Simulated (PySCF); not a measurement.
# Zr, Zr⁺: excitation energies in def2-TZVPPD with ECP28, part 3 of 4

Each state of zirconium is computed at each level; their differences give the excitation energy. How far do the methods differ?

PySCF 2.14.0; def2-TZVPPD with ECP28, scalar relativity through the core potential. The scripts are equivalent inputs of a driver's runs.

### 4 Zr⁺ [Kr] 4d2 5p1

**UHF**

input.py reads:

```python
from pyscf import gto, scf, dft, mp, cc
import basis_set_exchange as bse
txt = bse.get_basis("def2-TZVPPD", elements=["Zr"], fmt="nwchem", header=False)
cut = txt.index("\nECP")
mol = gto.M(atom="Zr 0 0 0", charge=1, spin=3, symmetry="D2h",
            basis=gto.basis.parse(txt[:cut]),
            ecp={"Zr": gto.basis.parse_ecp(txt[cut:])})
mf = scf.UHF(mol)
mf.irrep_nelec = {'Ag': (2, 1), 'B1g': (1, 0), 'B1u': (1, 1), 'B2u': (2, 1), 'B3u': (1, 1)}
mf.kernel()
```

The program printed:

```text
damping factor = 0
level_shift factor = 0
DIIS = <class 'pyscf.scf.diis.CDIIS'>
diis_start_cycle = 1
diis_space = 10
diis_damp = 0
SCF conv_tol = 1e-09
SCF conv_tol_grad = None
number electrons alpha = 7  beta = 4
cycle= 1 E= -46.1218500373223  delta_E= -0.00677  |g|= 0.026  |ddm|= 0.0559
cycle= 2 E= -46.1222555213683  delta_E= -0.000405  |g|= 0.00692  |ddm|= 0.0198
cycle= 3 E= -46.1223560503449  delta_E= -0.000101  |g|= 0.00322  |ddm|= 0.0187
cycle= 4 E= -46.1224425486933  delta_E= -8.65e-05  |g|= 0.00248  |ddm|= 0.0258
cycle= 5 E= -46.1225615422184  delta_E= -0.000119  |g|= 0.000836  |ddm|= 0.0699
cycle= 6 E= -46.1225667911636  delta_E= -5.25e-06  |g|= 0.000316  |ddm|= 0.0137
cycle= 7 E= -46.122567438165  delta_E= -6.47e-07  |g|= 0.000171  |ddm|= 0.00386
cycle= 8 E= -46.1225676453838  delta_E= -2.07e-07  |g|= 0.000148  |ddm|= 0.00122
cycle= 9 E= -46.1225680397482  delta_E= -3.94e-07  |g|= 9.34e-05  |ddm|= 0.00237
cycle= 10 E= -46.1225681933742  delta_E= -1.54e-07  |g|= 1.42e-05  |ddm|= 0.00196
cycle= 11 E= -46.122568194674  delta_E= -1.3e-09  |g|= 2.59e-06  |ddm|= 0.000217
cycle= 12 E= -46.1225681946854  delta_E= -1.13e-11  |g|= 3.86e-07  |ddm|= 9.34e-06
converged SCF energy = -46.1225681946854  <S^2> = 3.7543143  2S+1 = 4.0021566
```

CPU time 0.49 s on a shared host, the integrals not counted.

Orbital energies by shell (radii are means over both spins):

```
shell  electrons  mean orbital energy (eV)  spread (eV)  rms radius (bohr)
 4s α          1                   -77.764            0               1.31
 4s β          1                   -75.472            0               1.31
 4p α          3                   -50.473        0.114               1.47
 4p β          3                   -47.300        0.319               1.47
 4d α          2                   -16.597        0.082               2.26
 5p α          1                    -8.839            0               4.70
```

⟨S²⟩ = 3.754, ⟨L²⟩ = 13.99.

⟨L²⟩ = 13.99 against 20 for a pure G term, so this real determinant mixes terms. Energies and moments cover only the electrons outside the core potential.

**LDA**

input.py, as changed from the run before:

```diff
@@ -7,3 +7,3 @@
             ecp={"Zr": gto.basis.parse_ecp(txt[cut:])})
-mf = scf.UHF(mol)
+mf = dft.UKS(mol, xc="LDA,VWN")
 mf.irrep_nelec = {'Ag': (2, 1), 'B1g': (1, 0), 'B1u': (1, 1), 'B2u': (2, 1), 'B3u': (1, 1)}
```

The program printed:

```text
damping factor = 0
level_shift factor = 0
DIIS = <class 'pyscf.scf.diis.CDIIS'>
diis_start_cycle = 1
diis_space = 10
diis_damp = 0
SCF conv_tol = 1e-09
SCF conv_tol_grad = None
number electrons alpha = 7  beta = 4
XC functionals = LDA,VWN
    P. A. M. Dirac.,  Math. Proc. Cambridge Philos. Soc. 26, 376 (1930)
    F. Bloch.,  Z. Phys. 57, 545 (1929)
    S. H. Vosko, L. Wilk, and M. Nusair.,  Can. J. Phys. 58, 1200 (1980)
cycle= 1 E= -46.3696090786064  delta_E= -0.00423  |g|= 0.0247  |ddm|= 0.297
cycle= 2 E= -46.3697145824428  delta_E= -0.000106  |g|= 0.0176  |ddm|= 0.109
cycle= 3 E= -46.3699206402564  delta_E= -0.000206  |g|= 0.00234  |ddm|= 0.0608
cycle= 4 E= -46.3699229672142  delta_E= -2.33e-06  |g|= 0.000776  |ddm|= 0.00377
cycle= 5 E= -46.3699232193236  delta_E= -2.52e-07  |g|= 0.00017  |ddm|= 0.00101
cycle= 6 E= -46.3699232321617  delta_E= -1.28e-08  |g|= 1.69e-05  |ddm|= 0.000248
cycle= 7 E= -46.3699232322859  delta_E= -1.24e-10  |g|= 2.58e-06  |ddm|= 3.2e-05
converged SCF energy = -46.3699232322859  <S^2> = 3.7502382  2S+1 = 4.0001191
```

It used 0.59 s of CPU time after the integrals (shared host).

**PBE**

input.py, as changed from the run before:

```diff
@@ -7,3 +7,3 @@
             ecp={"Zr": gto.basis.parse_ecp(txt[cut:])})
-mf = dft.UKS(mol, xc="LDA,VWN")
+mf = dft.UKS(mol, xc="PBE")
 mf.irrep_nelec = {'Ag': (2, 1), 'B1g': (1, 0), 'B1u': (1, 1), 'B2u': (2, 1), 'B3u': (1, 1)}
```

The program printed:

```text
damping factor = 0
level_shift factor = 0
DIIS = <class 'pyscf.scf.diis.CDIIS'>
diis_start_cycle = 1
diis_space = 10
diis_damp = 0
SCF conv_tol = 1e-09
SCF conv_tol_grad = None
number electrons alpha = 7  beta = 4
XC functionals = PBE
    J. P. Perdew, K. Burke, and M. Ernzerhof.,  Phys. Rev. Lett. 77, 3865 (1996)
    J. P. Perdew, K. Burke, and M. Ernzerhof.,  Phys. Rev. Lett. 78, 1396 (1997)
    J. P. Perdew, K. Burke, and M. Ernzerhof.,  Phys. Rev. Lett. 77, 3865 (1996)
    J. P. Perdew, K. Burke, and M. Ernzerhof.,  Phys. Rev. Lett. 78, 1396 (1997)
cycle= 1 E= -46.5239869340255  delta_E= -0.00421  |g|= 0.0169  |ddm|= 0.256
cycle= 2 E= -46.524095089512  delta_E= -0.000108  |g|= 0.00766  |ddm|= 0.0306
cycle= 3 E= -46.5241298931472  delta_E= -3.48e-05  |g|= 0.00124  |ddm|= 0.0159
cycle= 4 E= -46.5241309691844  delta_E= -1.08e-06  |g|= 0.00048  |ddm|= 0.0029
cycle= 5 E= -46.5241310829527  delta_E= -1.14e-07  |g|= 0.000133  |ddm|= 0.000693
cycle= 6 E= -46.5241310962253  delta_E= -1.33e-08  |g|= 2.79e-05  |ddm|= 0.000379
cycle= 7 E= -46.5241310966425  delta_E= -4.17e-10  |g|= 7.95e-07  |ddm|= 5.53e-05
converged SCF energy = -46.5241310966425  <S^2> = 3.7506427  2S+1 = 4.0003213
```

It used 0.89 s of CPU time after the integrals (shared host).

**PBE0**

input.py, as changed from the run before:

```diff
@@ -7,3 +7,3 @@
             ecp={"Zr": gto.basis.parse_ecp(txt[cut:])})
-mf = dft.UKS(mol, xc="PBE")
+mf = dft.UKS(mol, xc="PBE0")
 mf.irrep_nelec = {'Ag': (2, 1), 'B1g': (1, 0), 'B1u': (1, 1), 'B2u': (2, 1), 'B3u': (1, 1)}
```

The program printed:

```text
damping factor = 0
level_shift factor = 0
DIIS = <class 'pyscf.scf.diis.CDIIS'>
diis_start_cycle = 1
diis_space = 10
diis_damp = 0
SCF conv_tol = 1e-09
SCF conv_tol_grad = None
number electrons alpha = 7  beta = 4
XC functionals = PBE0
    C. Adamo and V. Barone.,  J. Chem. Phys. 110, 6158 (1999)
    M. Ernzerhof and G. E. Scuseria.,  J. Chem. Phys. 110, 5029 (1999)
cycle= 1 E= -46.5136393892465  delta_E= -0.00351  |g|= 0.0112  |ddm|= 0.167
cycle= 2 E= -46.5138017481809  delta_E= -0.000162  |g|= 0.00437  |ddm|= 0.0352
cycle= 3 E= -46.5138391320664  delta_E= -3.74e-05  |g|= 0.00195  |ddm|= 0.0137
cycle= 4 E= -46.5138675166182  delta_E= -2.84e-05  |g|= 0.00138  |ddm|= 0.0129
cycle= 5 E= -46.5138963838814  delta_E= -2.89e-05  |g|= 0.000377  |ddm|= 0.0236
cycle= 6 E= -46.5138984953142  delta_E= -2.11e-06  |g|= 0.00013  |ddm|= 0.0063
cycle= 7 E= -46.5138986810884  delta_E= -1.86e-07  |g|= 8.31e-05  |ddm|= 0.00136
cycle= 8 E= -46.5138988317224  delta_E= -1.51e-07  |g|= 1.66e-05  |ddm|= 0.00283
cycle= 9 E= -46.5138988367046  delta_E= -4.98e-09  |g|= 2.2e-06  |ddm|= 0.000505
cycle= 10 E= -46.5138988367716  delta_E= -6.7e-11  |g|= 1.67e-07  |ddm|= 6.25e-05
converged SCF energy = -46.5138988367716  <S^2> = 3.7512056  2S+1 = 4.0006028
```

CPU time 1.4 s on a shared host, the integrals not counted.

**r2SCAN**

input.py, as changed from the run before:

```diff
@@ -7,3 +7,3 @@
             ecp={"Zr": gto.basis.parse_ecp(txt[cut:])})
-mf = dft.UKS(mol, xc="PBE0")
+mf = dft.UKS(mol, xc="R2SCAN")
 mf.irrep_nelec = {'Ag': (2, 1), 'B1g': (1, 0), 'B1u': (1, 1), 'B2u': (2, 1), 'B3u': (1, 1)}
```

The program printed:

```text
damping factor = 0
level_shift factor = 0
DIIS = <class 'pyscf.scf.diis.CDIIS'>
diis_start_cycle = 1
diis_space = 10
diis_damp = 0
SCF conv_tol = 1e-09
SCF conv_tol_grad = None
number electrons alpha = 7  beta = 4
XC functionals = R2SCAN
    J. W. Furness, A. D. Kaplan, J. Ning, J. P. Perdew, and J. Sun.,  J. Phys. Chem. Lett. 11, 8208-8215 (2020)
    J. W. Furness, A. D. Kaplan, J. Ning, J. P. Perdew, and J. Sun.,  J. Phys. Chem. Lett. 11, 9248-9248 (2020)
    J. W. Furness, A. D. Kaplan, J. Ning, J. P. Perdew, and J. Sun.,  J. Phys. Chem. Lett. 11, 8208-8215 (2020)
    J. W. Furness, A. D. Kaplan, J. Ning, J. P. Perdew, and J. Sun.,  J. Phys. Chem. Lett. 11, 9248-9248 (2020)
cycle= 1 E= -46.5427130874062  delta_E= -0.00538  |g|= 0.0136  |ddm|= 0.221
cycle= 2 E= -46.5428678215639  delta_E= -0.000155  |g|= 0.00612  |ddm|= 0.0517
cycle= 3 E= -46.5428936399213  delta_E= -2.58e-05  |g|= 0.00121  |ddm|= 0.0138
cycle= 4 E= -46.5428985146592  delta_E= -4.87e-06  |g|= 0.000545  |ddm|= 0.0118
cycle= 5 E= -46.5428994764369  delta_E= -9.62e-07  |g|= 0.000142  |ddm|= 0.00575
cycle= 6 E= -46.542899594319  delta_E= -1.18e-07  |g|= 2.81e-05  |ddm|= 0.00255
cycle= 7 E= -46.5428995954093  delta_E= -1.09e-09  |g|= 7.52e-06  |ddm|= 0.000141
cycle= 8 E= -46.54289959554  delta_E= -1.31e-10  |g|= 1.12e-06  |ddm|= 8.14e-05
converged SCF energy = -46.54289959554  <S^2> = 3.7513377  2S+1 = 4.0006688
```

It used 2.3 s of CPU time after the integrals (shared host).

**LC-wPBE**

input.py, as changed from the run before:

```diff
@@ -7,3 +7,3 @@
             ecp={"Zr": gto.basis.parse_ecp(txt[cut:])})
-mf = dft.UKS(mol, xc="R2SCAN")
+mf = dft.UKS(mol, xc="LC_WPBE")
 mf.irrep_nelec = {'Ag': (2, 1), 'B1g': (1, 0), 'B1u': (1, 1), 'B2u': (2, 1), 'B3u': (1, 1)}
```

The program printed:

```text
damping factor = 0
level_shift factor = 0
DIIS = <class 'pyscf.scf.diis.CDIIS'>
diis_start_cycle = 1
diis_space = 10
diis_damp = 0
SCF conv_tol = 1e-09
SCF conv_tol_grad = None
number electrons alpha = 7  beta = 4
XC functionals = LC_WPBE
    O. A. Vydrov and G. E. Scuseria.,  J. Chem. Phys. 125, 234109 (2006)
cycle= 1 E= -46.5336343328783  delta_E= -0.00344  |g|= 0.0154  |ddm|= 0.124
cycle= 2 E= -46.5340007832958  delta_E= -0.000366  |g|= 0.00592  |ddm|= 0.0438
cycle= 3 E= -46.5341515527786  delta_E= -0.000151  |g|= 0.00398  |ddm|= 0.0306
cycle= 4 E= -46.5342679179793  delta_E= -0.000116  |g|= 0.00328  |ddm|= 0.028
cycle= 5 E= -46.5344448955531  delta_E= -0.000177  |g|= 0.00237  |ddm|= 0.0532
cycle= 6 E= -46.5346226904749  delta_E= -0.000178  |g|= 0.000873  |ddm|= 0.111
cycle= 7 E= -46.5346271301001  delta_E= -4.44e-06  |g|= 0.00055  |ddm|= 0.00774
cycle= 8 E= -46.5346296726505  delta_E= -2.54e-06  |g|= 0.000494  |ddm|= 0.00414
cycle= 9 E= -46.5346363458316  delta_E= -6.67e-06  |g|= 0.000316  |ddm|= 0.0117
cycle= 10 E= -46.5346402213315  delta_E= -3.88e-06  |g|= 4.71e-05  |ddm|= 0.0149
cycle= 11 E= -46.5346402323064  delta_E= -1.1e-08  |g|= 8.82e-06  |ddm|= 0.000743
cycle= 12 E= -46.5346402324159  delta_E= -1.1e-10  |g|= 1.29e-06  |ddm|= 3.43e-05
converged SCF energy = -46.5346402324159  <S^2> = 3.7514479  2S+1 = 4.0007239
```

CPU time 2 s on a shared host, the integrals not counted.

**wB97M-V**

input.py, as changed from the run before:

```diff
@@ -7,3 +7,3 @@
             ecp={"Zr": gto.basis.parse_ecp(txt[cut:])})
-mf = dft.UKS(mol, xc="LC_WPBE")
+mf = dft.UKS(mol, xc="WB97M_V")
 mf.irrep_nelec = {'Ag': (2, 1), 'B1g': (1, 0), 'B1u': (1, 1), 'B2u': (2, 1), 'B3u': (1, 1)}
```

The program printed:

```text
damping factor = 0
level_shift factor = 0
DIIS = <class 'pyscf.scf.diis.CDIIS'>
diis_start_cycle = 1
diis_space = 10
diis_damp = 0
SCF conv_tol = 1e-09
SCF conv_tol_grad = None
number electrons alpha = 7  beta = 4
XC functionals = WB97M_V
    N. Mardirossian and M. Head-Gordon.,  J. Chem. Phys. 144, 214110 (2016)
NLC functional = WB97M_V
cycle= 1 E= -46.4420370880997  delta_E= -0.00313  |g|= 0.013  |ddm|= 0.142
cycle= 2 E= -46.4423068403632  delta_E= -0.00027  |g|= 0.00481  |ddm|= 0.0348
cycle= 3 E= -46.4423941033737  delta_E= -8.73e-05  |g|= 0.00287  |ddm|= 0.0224
cycle= 4 E= -46.4424523390293  delta_E= -5.82e-05  |g|= 0.00235  |ddm|= 0.018
cycle= 5 E= -46.4425525342387  delta_E= -0.0001  |g|= 0.00153  |ddm|= 0.0409
cycle= 6 E= -46.442619339992  delta_E= -6.68e-05  |g|= 0.000325  |ddm|= 0.0684
cycle= 7 E= -46.4426195371294  delta_E= -1.97e-07  |g|= 0.000131  |ddm|= 0.00119
cycle= 8 E= -46.4426196428787  delta_E= -1.06e-07  |g|= 0.000115  |ddm|= 0.00047
cycle= 9 E= -46.4426198576548  delta_E= -2.15e-07  |g|= 8.99e-05  |ddm|= 0.00144
cycle= 10 E= -46.4426201784074  delta_E= -3.21e-07  |g|= 1.96e-05  |ddm|= 0.00361
cycle= 11 E= -46.4426201846767  delta_E= -6.27e-09  |g|= 1.32e-06  |ddm|= 0.000568
cycle= 12 E= -46.4426201847011  delta_E= -2.44e-11  |g|= 2.72e-07  |ddm|= 2.65e-05
converged SCF energy = -46.4426201847011  <S^2> = 3.7507098  2S+1 = 4.0003549
```

CPU time 4.2 s on a shared host, the integrals not counted.

**revPBE**

input.py, as changed from the run before:

```diff
@@ -7,3 +7,3 @@
             ecp={"Zr": gto.basis.parse_ecp(txt[cut:])})
-mf = dft.UKS(mol, xc="WB97M_V")
+mf = dft.UKS(mol, xc="PBE_R,PBE")
 mf.irrep_nelec = {'Ag': (2, 1), 'B1g': (1, 0), 'B1u': (1, 1), 'B2u': (2, 1), 'B3u': (1, 1)}
```

The program printed:

```text
damping factor = 0
level_shift factor = 0
DIIS = <class 'pyscf.scf.diis.CDIIS'>
diis_start_cycle = 1
diis_space = 10
diis_damp = 0
SCF conv_tol = 1e-09
SCF conv_tol_grad = None
number electrons alpha = 7  beta = 4
XC functionals = PBE_R,PBE
    Y. Zhang and W. Yang.,  Phys. Rev. Lett. 80, 890 (1998)
    J. P. Perdew, K. Burke, and M. Ernzerhof.,  Phys. Rev. Lett. 77, 3865 (1996)
    J. P. Perdew, K. Burke, and M. Ernzerhof.,  Phys. Rev. Lett. 78, 1396 (1997)
cycle= 1 E= -46.5629899966861  delta_E= -0.00445  |g|= 0.0189  |ddm|= 0.259
cycle= 2 E= -46.5631297932895  delta_E= -0.00014  |g|= 0.00953  |ddm|= 0.0357
cycle= 3 E= -46.5631806834949  delta_E= -5.09e-05  |g|= 0.00108  |ddm|= 0.017
cycle= 4 E= -46.5631819450501  delta_E= -1.26e-06  |g|= 0.0005  |ddm|= 0.00366
cycle= 5 E= -46.5631820858863  delta_E= -1.41e-07  |g|= 0.000168  |ddm|= 0.000823
cycle= 6 E= -46.5631821140671  delta_E= -2.82e-08  |g|= 2.78e-05  |ddm|= 0.000633
cycle= 7 E= -46.5631821146158  delta_E= -5.49e-10  |g|= 1.41e-06  |ddm|= 7.8e-05
converged SCF energy = -46.5631821146158  <S^2> = 3.7507276  2S+1 = 4.0003638
```

CPU time 0.85 s on a shared host, the integrals not counted.

**M06-2X**

input.py, as changed from the run before:

```diff
@@ -7,3 +7,3 @@
             ecp={"Zr": gto.basis.parse_ecp(txt[cut:])})
-mf = dft.UKS(mol, xc="PBE_R,PBE")
+mf = dft.UKS(mol, xc="M062X")
 mf.irrep_nelec = {'Ag': (2, 1), 'B1g': (1, 0), 'B1u': (1, 1), 'B2u': (2, 1), 'B3u': (1, 1)}
```

The program printed:

```text
damping factor = 0
level_shift factor = 0
DIIS = <class 'pyscf.scf.diis.CDIIS'>
diis_start_cycle = 1
diis_space = 10
diis_damp = 0
SCF conv_tol = 1e-09
SCF conv_tol_grad = None
number electrons alpha = 7  beta = 4
XC functionals = M062X
    Y. Zhao and D. G. Truhlar.,  Theor. Chem. Acc. 120, 215 (2008)
    Y. Zhao and D. G. Truhlar.,  Theor. Chem. Acc. 120, 215 (2008)
cycle= 1 E= -46.4229559212884  delta_E= -0.00393  |g|= 0.0124  |ddm|= 0.168
cycle= 2 E= -46.4232839691297  delta_E= -0.000328  |g|= 0.00433  |ddm|= 0.0616
cycle= 3 E= -46.4233867342421  delta_E= -0.000103  |g|= 0.00294  |ddm|= 0.0269
cycle= 4 E= -46.4234437738882  delta_E= -5.7e-05  |g|= 0.00247  |ddm|= 0.0126
cycle= 5 E= -46.4235578097136  delta_E= -0.000114  |g|= 0.00155  |ddm|= 0.0289
cycle= 6 E= -46.4236288277652  delta_E= -7.1e-05  |g|= 0.000443  |ddm|= 0.04
cycle= 7 E= -46.4236308275479  delta_E= -2e-06  |g|= 9.72e-05  |ddm|= 0.00688
cycle= 8 E= -46.4236308907966  delta_E= -6.32e-08  |g|= 7.02e-05  |ddm|= 0.000801
cycle= 9 E= -46.4236309419604  delta_E= -5.12e-08  |g|= 4.92e-05  |ddm|= 0.000799
cycle= 10 E= -46.4236309758423  delta_E= -3.39e-08  |g|= 3.65e-05  |ddm|= 0.000712
cycle= 11 E= -46.423631007832  delta_E= -3.2e-08  |g|= 4.56e-05  |ddm|= 0.00166
cycle= 12 E= -46.4236310082386  delta_E= -4.07e-10  |g|= 3.87e-05  |ddm|= 1.16e-05
cycle= 13 E= -46.4236310090014  delta_E= -7.63e-10  |g|= 1.28e-05  |ddm|= 5.69e-05
converged SCF energy = -46.4236310090014  <S^2> = 3.7506755  2S+1 = 4.0003377
```

CPU time 3.5 s on a shared host, the integrals not counted.

### 5 Zr⁺ [Kr] 4d2 5p1, continued

**MP2 (valence)**

input.py, as its differences from that of step 4:

```diff
@@ -7,4 +7,5 @@
             ecp={"Zr": gto.basis.parse_ecp(txt[cut:])})
-mf = dft.UKS(mol, xc="M062X")
+mf = scf.UHF(mol)
 mf.irrep_nelec = {'Ag': (2, 1), 'B1g': (1, 0), 'B1u': (1, 1), 'B2u': (2, 1), 'B3u': (1, 1)}
 mf.kernel()
+mp.UMP2(mf, frozen=4).kernel()
```

The driver printed no log here.

CPU time 0.04 s on a shared host, the integrals not counted.

With 3 electrons correlated, the MP2 correlation energy is -0.00966 hartree (-0.00966 same spin, 0.00000 opposite spin); the SCS form gives -0.00322. Largest pairs of shells: 4d-5p -0.0063, 4d-4d -0.0033, 5p-5p 0.0000.

**MP2 (valence and next inner shell)**

input.py, as changed from the run before:

```diff
@@ -10,2 +10,2 @@
 mf.kernel()
-mp.UMP2(mf, frozen=4).kernel()
+mp.UMP2(mf, frozen=0).kernel()
```

No log was kept for this step.

CPU time 0.14 s on a shared host, the integrals not counted.

With 11 electrons correlated, the MP2 correlation energy is -0.20351 hartree (-0.06282 same spin, -0.14069 opposite spin); the SCS form gives -0.18977. Largest pairs of shells: 4p-4p -0.0983, 4p-4d -0.0528, 4s-4p -0.0236, 4p-5p -0.0088, 4d-5p -0.0063.

Radial density 4πr²ρ of Zr⁺ at UHF, the electrons outside the core potential:

```
r (bohr)   density  spin density
  0.0483  1.09e-05         0.000
  0.0812  4.61e-05         0.000
   0.137  0.000279         0.000
   0.230   0.00299         0.000
   0.386    0.0747         0.007
   0.650      1.98         0.110
    1.09      8.62         0.732
    1.84      3.89         1.035
    3.09     0.660         0.571
    5.20     0.211         0.211
    8.75    0.0130         0.013
    14.7  2.43e-05         0.000
```

(Continued in part 4 of 4.)
